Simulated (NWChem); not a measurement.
# C3H8F2Si (SMILES CC(C)[SiH](F)F): levels of theory compared

We compute a comparison of 4 runs (HF/STO-3G, HF/3-21G, B3LYP/6-31G*) of C3H8F2Si. 

The calculation is run with NWChem 7.3.0.

### Step 1. The system as given

C3H8F2Si has 14 atoms, charge 0, and is taken as a singlet. As SMILES, `CC(C)[SiH](F)F`. The shape is that of a PBE0-D4/def2-TZVP optimisation. This is one conformer, not always the lowest.

Bond lengths: C1–C2 1.529 Å, C2–C3 1.529 Å, C2–Si4 1.854 Å, Si4–F5 1.593 Å, Si4–F6 1.592 Å, C1–H7 1.093 Å, C1–H8 1.092 Å, C1–H9 1.094 Å, C2–H10 1.099 Å, C3–H11 1.093 Å, C3–H12 1.094 Å, C3–H13 1.093 Å, Si4–H14 1.479 Å. Some angles: C1–C2–C3 111.8°, C1–C2–Si4 111.9°, C3–C2–Si4 110.6°, C2–Si4–F5 109.8°, C2–Si4–F6 110.2°, F5–Si4–F6 106.6°, C1–C2–H10 108.5°, C3–C2–H10 108.4°, Si4–C2–H10 105.3°, C2–C1–H7 111.1°.

### Step 2. Energy and forces at HF/STO-3G (run 1)

Contents of test.xyz:

```xyz
14

C     -1.516400    -0.108500    -0.077500
C     -0.089000     0.049800     0.445900
C      0.644400    -1.290600     0.511300
Si     0.880800     1.276200    -0.551200
F      0.992300     0.778400    -2.060400
F      0.124100     2.676600    -0.589400
H     -1.520000    -0.509400    -1.094600
H     -2.054800     0.841600    -0.091500
H     -2.080000    -0.803900     0.551400
H     -0.133300     0.471100     1.460200
H      0.716600    -1.748000    -0.479200
H      0.108200    -1.991200     1.157800
H      1.659300    -1.189600     0.905600
H      2.255000     1.518200    -0.059600
```

Contents of run.py:

```python
from ase.io import read
from ase.calculators.nwchem import NWChem

mol = read('test.xyz')

calc = NWChem(
    label='test',
    theory='scf',
    memory='2200 mb',
    basis='STO-3G',
    basispar='spherical bse',
    scf={'nopen': '0', 'rhf': None, 'thresh': '1e-08', 'maxiter': '80'},
)
mol.calc = calc

forces = mol.get_forces()
print(f"energy = {mol.get_potential_energy():.6f} eV")
print("forces (eV/A):")
for s, f in zip(mol.symbols, forces):
    print(f"{s:2s} {f[0]:10.5f} {f[1]:10.5f} {f[2]:10.5f}")
print("dipole (e A):", mol.get_dipole_moment().round(4))
```

The run is started by

```sh
$ export ASE_NWCHEM_COMMAND="nwchem PREFIX.nwi > PREFIX.nwo"
$ python run.py
```

The program printed:

```text
energy = -16289.346652 eV
forces (eV/A):
C    -0.88554   -0.36746   -0.24359
C     0.57366    1.00160    0.88276
C     0.20908   -1.04433    0.13884
Si    1.88878    0.26498    0.56369
F    -0.01969   -0.18275   -0.69343
F    -0.40464    0.60611   -0.05291
H     0.00782    0.11400    0.26256
H     0.18769   -0.18353    0.03944
H     0.12490    0.22435   -0.20101
H    -0.13493   -0.41158   -0.37713
H    -0.01476    0.13560    0.25917
H     0.17885    0.16609   -0.19823
H    -0.30642    0.07112   -0.09878
H    -1.40480   -0.39425   -0.28154
dipole (e A): [ 0.0493 -0.1572  0.2537]
```

The calculator wrote test.nwi:

```
title "test"

permanent_dir test

scratch_dir test

start test

geometry units angstrom nocenter noautosym noautoz
  C  -1.5164000000000000e+00 -1.0850000000000000e-01 -7.7499999999999999e-02
  C  -8.8999999999999996e-02 4.9799999999999997e-02 4.4590000000000002e-01
  C  6.4439999999999997e-01 -1.2906000000000000e+00 5.1129999999999998e-01
  Si 8.8080000000000003e-01 1.2762000000000000e+00 -5.5120000000000002e-01
  F  9.9229999999999996e-01 7.7839999999999998e-01 -2.0604000000000000e+00
  F  1.2410000000000000e-01 2.6766000000000001e+00 -5.8940000000000003e-01
  H  -1.5200000000000000e+00 -5.0939999999999996e-01 -1.0946000000000000e+00
  H  -2.0548000000000002e+00 8.4160000000000001e-01 -9.1499999999999998e-02
  H  -2.0800000000000001e+00 -8.0389999999999995e-01 5.5140000000000000e-01
  H  -1.3330000000000000e-01 4.7110000000000002e-01 1.4601999999999999e+00
  H  7.1660000000000001e-01 -1.7480000000000000e+00 -4.7920000000000001e-01
  H  1.0820000000000000e-01 -1.9912000000000001e+00 1.1577999999999999e+00
  H  1.6593000000000000e+00 -1.1896000000000000e+00 9.0559999999999996e-01
  H  2.2549999999999999e+00 1.5182000000000000e+00 -5.9600000000000000e-02
end

memory 2200 mb

basis spherical bse noprint
   * library STO-3G
end

scf
  nopen 0
  rhf
  thresh 1e-08
  maxiter 80
end

task scf gradient
```

test.nwo, cut to the lines that bear on the results:

```text
[...]
      One-electron energy =  -1494.585088409251
[... 1 line left out ...]
 Nuclear repulsion energy =    332.152297430222
[... 47 lines left out ...]
                       ROHF Final Molecular Orbital Analysis
[... 250 lines left out ...]
     1   1 0 0      0.093115      0.000000     29.411317
[...]
  wavefunction    =   RHF
                         RHF ENERGY GRADIENTS
    atom               coordinates                        gradient
                 x          y          z           x          y          z
   1 C      -2.865580  -0.205035  -0.146454    0.017221   0.007146   0.004737
   2 C      -0.168186   0.094108   0.842629   -0.011156  -0.019478  -0.017167
   3 C       1.217739  -2.438880   0.966217   -0.004066   0.020309  -0.002700
[... 10 lines of this table left out ...]
  14 H       4.261332   2.868982  -0.112628    0.027319   0.007667   0.005475
[...]
```

It took 5.4 s on 1 thread of AMD EPYC 9R45 (Zen 5), shared host; peak memory 0.099 GiB.

### Step 3. Energy and gradient at HF/3-21G (run 2)

Contents of a.nw:

```
start a
title "C3H8F2Si gradient"
memory total 2200 mb

geometry noautosym nocenter noautoz
 C    -1.516400   -0.108500   -0.077500
 C    -0.089000    0.049800    0.445900
 C     0.644400   -1.290600    0.511300
 Si    0.880800    1.276200   -0.551200
 F     0.992300    0.778400   -2.060400
 F     0.124100    2.676600   -0.589400
 H    -1.520000   -0.509400   -1.094600
 H    -2.054800    0.841600   -0.091500
 H    -2.080000   -0.803900    0.551400
 H    -0.133300    0.471100    1.460200
 H     0.716600   -1.748000   -0.479200
 H     0.108200   -1.991200    1.157800
 H     1.659300   -1.189600    0.905600
 H     2.255000    1.518200   -0.059600
end

basis spherical bse
 * library 3-21G
end

scf
 thresh 1e-08
 maxiter 80
 noprint "final vectors analysis"
end

task scf gradient
```

The run is started by

```sh
$ nwchem a.nw > a.out
```

The program printed:

```text
[...]
  functions       =    74
[...]
  wavefunction    = RHF
[...]
         Total SCF energy =   -602.962361356071
      One-electron energy =  -1494.898670360905
      Two-electron energy =    559.784011574611
 Nuclear repulsion energy =    332.152297430222
        Time for solution =      4.2s
[...]
                         RHF ENERGY GRADIENTS
    atom               coordinates                        gradient
                 x          y          z           x          y          z
   1 C      -2.865580  -0.205035  -0.146454    0.015962   0.004511   0.004867
   2 C      -0.168186   0.094108   0.842629   -0.003658  -0.010152  -0.014213
   3 C       1.217739  -2.438880   0.966217   -0.005248   0.016407  -0.001104
   4 Si      1.664471   2.411668  -1.041617   -0.021005   0.008416  -0.020617
   5 F       1.875175   1.470963  -3.893591    0.000338   0.005622   0.024901
   6 F       0.234515   5.058041  -1.113804    0.013113  -0.021530   0.003423
   7 H      -2.872384  -0.962626  -2.068494   -0.001165  -0.002216  -0.004890
   8 H      -3.883009   1.590393  -0.172910   -0.003686   0.004030  -0.000441
   9 H      -3.930630  -1.519151   1.041995   -0.003592  -0.004035   0.002985
  10 H      -0.251900   0.890250   2.759378    0.001526   0.004849   0.004969
  11 H       1.354178  -3.303241  -0.905557    0.000743  -0.003063  -0.004469
[...]
```

Wall time 5.7 s (1 thread of AMD EPYC 9R45 (Zen 5), shared host); peak memory 0.1 GiB.

### Step 4. Energy and gradient at B3LYP/6-31G(d) (Cartesian functions) (run 3)

Contents of input.nw:

```
echo
start input
title "C3H8F2Si"
memory total 2200 mb
geometry units bohr noautosym nocenter noautoz
C   -2.86558070  -0.20503528  -0.14645377
C   -0.16818563   0.09410836   0.84262888
C    1.21773951  -2.43888054   0.96621697
Si   1.66447077   2.41166848  -1.04161704
F    1.87517523   1.47096282  -3.89359171
F    0.23451501   5.05804095  -1.11380458
H   -2.87238371  -0.96262649  -2.06849422
H   -3.88300924   1.59039351  -0.17290994
H   -3.93063034  -1.51915083   1.04199499
H   -0.25190049   0.89024998   2.75937809
H    1.35417774  -3.30324127  -0.90555676
H    0.20446837  -3.76282266   2.18792491
H    3.13562256  -2.24801820   1.71133598
H    4.26133241   2.86898220  -0.11262768
end
basis
C library 6-31G*
Si library 6-31G*
F library 6-31G*
H library 6-31G*
end
dft
xc b3lyp
grid fine
convergence energy 1e-08
iterations 100
mulliken
print low
end
task dft gradient
```

The run is started by

```sh
$ nwchem input.nw > input.out
```

The program printed:

```text
[...]
 d= 0,ls=0.0,diis     1   -608.3526598361 -9.41D+02  1.36D-02  9.74D-01     3.3
[...]
 d= 0,ls=0.0,diis     8   -608.4479323749 -7.50D-09  2.97D-06  1.40D-07    21.8
         Total DFT energy =     -608.447932374938
      One electron energy =    -1500.011508616790
           Coulomb energy =      620.723973702487
    Exchange-Corr. energy =      -61.312670746410
 Nuclear repulsion energy =      332.152273285776
[...]
      Total Density - Mulliken Population Analysis
     ---------------------------------------------
    Atom       Charge   Shell Charges
 -----------   ------   -------------------------------------------------------
    1 C    6     6.46   1.99  0.68  2.13  0.64  0.99  0.03
    2 C    6     6.30   1.99  0.68  2.11  0.59  0.91  0.02
    3 C    6     6.46   1.99  0.68  2.12  0.64  1.00  0.03
    4 Si  14    13.02   2.00  1.99  5.96  1.00  1.50  0.10  0.22  0.25
    5 F    9     9.37   1.99  0.95  3.33  0.93  2.10  0.07
    6 F    9     9.37   1.99  0.95  3.33  0.93  2.10  0.07
    7 H    1     0.84   0.53  0.31
    8 H    1     0.84   0.53  0.31
    9 H    1     0.85   0.53  0.32
   10 H    1     0.84   0.53  0.32
[...]
                         DFT ENERGY GRADIENTS
    atom               coordinates                        gradient
                 x          y          z           x          y          z
   1 C      -2.865581  -0.205035  -0.146454    0.004057   0.000744   0.000673
   2 C      -0.168186   0.094108   0.842629   -0.001629  -0.003190  -0.002768
   3 C       1.217740  -2.438881   0.966217   -0.001459   0.003645  -0.000741
   4 Si      1.664471   2.411668  -1.041617   -0.006992   0.002229  -0.005885
   5 F       1.875175   1.470963  -3.893592   -0.000893   0.004582   0.011937
   6 F       0.234515   5.058041  -1.113805    0.006377  -0.011176  -0.000521
   7 H      -2.872384  -0.962626  -2.068494    0.000087   0.000651   0.002147
   8 H      -3.883009   1.590394  -0.172910    0.001000  -0.002058   0.000081
   9 H      -3.930630  -1.519151   1.041995    0.001742   0.001454  -0.001072
  10 H      -0.251900   0.890250   2.759378    0.000528  -0.000104  -0.002100
  11 H       1.354178  -3.303241  -0.905557   -0.000308   0.001097   0.001946
[...]
```

Wall time 28 s (1 thread of AMD EPYC 9R45 (Zen 5), shared host); peak memory 0.14 GiB.

### Step 5. Energy and forces at B3LYP/6-31G(d) (spherical functions) (run 4)

Contents of c3h8f2si.nw:

```
start c3h8f2si
title "C3H8F2Si"
memory total 2200 mb

geometry units angstroms noautosym nocenter noautoz
   C     -1.516400    -0.108500    -0.077500
   C     -0.089000     0.049800     0.445900
   C      0.644400    -1.290600     0.511300
   Si     0.880800     1.276200    -0.551200
   F      0.992300     0.778400    -2.060400
   F      0.124100     2.676600    -0.589400
   H     -1.520000    -0.509400    -1.094600
   H     -2.054800     0.841600    -0.091500
   H     -2.080000    -0.803900     0.551400
   H     -0.133300     0.471100     1.460200
   H      0.716600    -1.748000    -0.479200
   H      0.108200    -1.991200     1.157800
   H      1.659300    -1.189600     0.905600
   H      2.255000     1.518200    -0.059600
end

basis spherical bse
   * library 6-31G*
end

dft
   xc b3lyp
   grid fine
   convergence energy 1e-08
   iterations 100
   mulliken
   print low
end

task dft gradient
```

The run is started by

```sh
$ nwchem c3h8f2si.nw > c3h8f2si.out
```

The program printed:

```text
[...]
 d= 0,ls=0.0,diis     1   -608.3486236911 -9.41D+02  1.25D-02  8.38D-01     3.2
[...]
 d= 0,ls=0.0,diis     8   -608.4414962551 -6.94D-09  2.72D-06  1.09D-07    20.8
         Total DFT energy =     -608.441496255096
      One electron energy =    -1500.078538899017
           Coulomb energy =      620.847433207505
    Exchange-Corr. energy =      -61.362687993806
 Nuclear repulsion energy =      332.152297430222
[...]
      Total Density - Mulliken Population Analysis
     ---------------------------------------------
    Atom       Charge   Shell Charges
 -----------   ------   -------------------------------------------------------
    1 C    6     6.46   2.00  0.67  2.12  0.63  1.00  0.04
    2 C    6     6.30   2.00  0.66  2.11  0.57  0.92  0.03
    3 C    6     6.46   2.00  0.67  2.12  0.64  1.00  0.04
    4 Si  14    12.98   2.00  2.00  5.96  0.89  1.49  0.09  0.20  0.35
    5 F    9     9.39   2.00  0.93  3.32  1.03  2.10  0.01
    6 F    9     9.39   2.00  0.93  3.32  1.02  2.10  0.01
    7 H    1     0.84   0.53  0.31
    8 H    1     0.84   0.53  0.31
    9 H    1     0.85   0.53  0.32
   10 H    1     0.85   0.53  0.32
[...]
                         DFT ENERGY GRADIENTS
    atom               coordinates                        gradient
                 x          y          z           x          y          z
   1 C      -2.865580  -0.205035  -0.146454    0.004136   0.000751   0.000757
   2 C      -0.168186   0.094108   0.842629   -0.001534  -0.003122  -0.003016
   3 C       1.217739  -2.438880   0.966217   -0.001521   0.003734  -0.000703
   4 Si      1.664471   2.411668  -1.041617   -0.007732   0.002775  -0.006977
   5 F       1.875175   1.470963  -3.893591   -0.000835   0.004769   0.012928
   6 F       0.234515   5.058041  -1.113804    0.006913  -0.012107  -0.000289
   7 H      -2.872384  -0.962626  -2.068494    0.000083   0.000668   0.002189
   8 H      -3.883009   1.590393  -0.172910    0.001010  -0.002100   0.000080
   9 H      -3.930630  -1.519151   1.041995    0.001758   0.001481  -0.001098
  10 H      -0.251900   0.890250   2.759378    0.000528  -0.000129  -0.002125
  11 H       1.354178  -3.303241  -0.905557   -0.000309   0.001107   0.001988
[...]
```

Run time: 27 s. Hardware: 1 thread of AMD EPYC 9R45 (Zen 5), shared host; peak memory 0.13 GiB.

### Step 6. The series

| run | level | Cartesian functions | iteration cap | energy (Eh) | largest force (eV/Å) | wall time |
| --- | --- | --- | --- | --- | --- | --- |
| 1 | HF/STO-3G | no | 80 | -598.622453 | 1.989 | 5.4 s |
| 2 | HF/3-21G | no | 80 | -602.962361 | 1.574 | 5.7 s |
| 3 | B3LYP/6-31G* (Cartesian functions) | yes | 100 | -608.447932 | 0.662 | 28 s |
| 4 | B3LYP/6-31G* (spherical functions) | no | 100 | -608.441496 | 0.717 | 27 s |

### Step 7. Summary of results

| quantity | value |
| --- | --- |
| run 4: total energy | -608.44150 Eh |
| run 4: largest force on an atom | 0.717 eV/Å |

In run 1 the basis is minimal, so the values are rough. All runs together took 67 s, the longest 28 s.
